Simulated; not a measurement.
Program: an electronic-structure code.

input.yaml

```yaml
accuracy: low
crystal:
  lattice:
    - [7.197627, 0.0, 0.0]
    - [-3.598814, 6.233328, 0.0]
    - [0.0, 0.0, 7.519121]
  atoms:
    - { symbol: Be, position: [-0.02674468, -0.08911298, 0.01215776] }
    - { symbol: Be, position: [0.14371708, 0.2129933, 0.23650472] }
    - { symbol: Be, position: [-0.01733363, -0.00441405, 0.47722379] }
    - { symbol: Be, position: [0.10071635, 0.19843437, 0.78382859] }
    - { symbol: Be, position: [-0.04501345, 0.26180677, 0.00827293] }
    - { symbol: Be, position: [0.13751039, 0.61852691, 0.23929818] }
    - { symbol: Be, position: [-0.00428754, 0.30251276, 0.54467961] }
    - { symbol: Be, position: [0.12985998, 0.54751318, 0.77780882] }
    - { symbol: Be, position: [0.04834789, 0.6765775, -0.02046991] }
    - { symbol: Be, position: [0.16978391, 0.91558824, 0.28324548] }
    - { symbol: Be, position: [-0.01771688, 0.62911843, 0.43292899] }
    - { symbol: Be, position: [0.06776823, 0.85080031, 0.74388845] }
    - { symbol: Be, position: [0.35738135, 0.0440724, -0.00599218] }
    - { symbol: Be, position: [0.420029, 0.22532352, 0.26383999] }
    - { symbol: Be, position: [0.26269167, 0.00229996, 0.51353255] }
    - { symbol: Be, position: [0.40056185, 0.24588667, 0.79463651] }
    - { symbol: Be, position: [0.438696, 0.43463228, 0.00467566] }
    - { symbol: Be, position: [0.43941078, 0.5579326, 0.23811719] }
    - { symbol: Be, position: [0.33253558, 0.35617902, 0.49305449] }
    - { symbol: Be, position: [0.39688158, 0.5645601, 0.75675204] }
    - { symbol: Be, position: [0.38961401, 0.67754562, 0.01924626] }
    - { symbol: Be, position: [0.45334024, 0.84681764, 0.21769553] }
    - { symbol: Be, position: [0.2946631, 0.63753126, 0.49931486] }
    - { symbol: Be, position: [0.44024535, 0.86526426, 0.72632883] }
    - { symbol: Be, position: [0.62157223, 0.01914308, -0.07161969] }
    - { symbol: Be, position: [0.75593957, 0.29124837, 0.24827494] }
    - { symbol: Be, position: [0.70550561, 0.07138629, 0.43813411] }
    - { symbol: Be, position: [0.78704459, 0.19402578, 0.70662842] }
    - { symbol: Be, position: [0.74292525, 0.37336916, -0.04203932] }
    - { symbol: Be, position: [0.81467153, 0.58184596, 0.19922156] }
    - { symbol: Be, position: [0.68634016, 0.38239602, 0.47517944] }
    - { symbol: Be, position: [0.84952206, 0.57802369, 0.675004] }
    - { symbol: Be, position: [0.70076555, 0.6880628, -0.026137] }
    - { symbol: Be, position: [0.84381423, 1.00207748, 0.18665096] }
    - { symbol: Be, position: [0.56006781, 0.60554921, 0.54573553] }
    - { symbol: Be, position: [0.7432261, 0.87034844, 0.65364975] }
basis:
  ecutwfc: 420.0
kpoints:
  mp_grid: { grid: [2, 2, 2] }
hamiltonian:
  xc: pbe
scf:
  occupations: { method: fermi_dirac, width: 0.36 }
  lower_state_search: "off"
  max_iter: 98
md:
  timestep: -0.5
  n_steps: 25
  ensemble: nvt_langevin
  temperature: 3360.0
  initial_velocities: maxwell_boltzmann
  seed: 361831
  friction: 0.02
```

Run as:

```bash
$ dft run input.yaml --threads 1 --pin off --max-ram 3072MiB --backend cpu --events-out ev --progress --plain --runs-dir out
```

Q: Does this input run?

A: The program refused the input.

```
Error: invalid value for `md.timestep`: must be finite and > 0; got -0.5 fs
```

Time and hardware: the PBE dynamics run behind this (36 atoms in its input) lasted 0.04 s of wall time on one thread of Arm Neoverse N1. The host was shared, and the program was a development build.
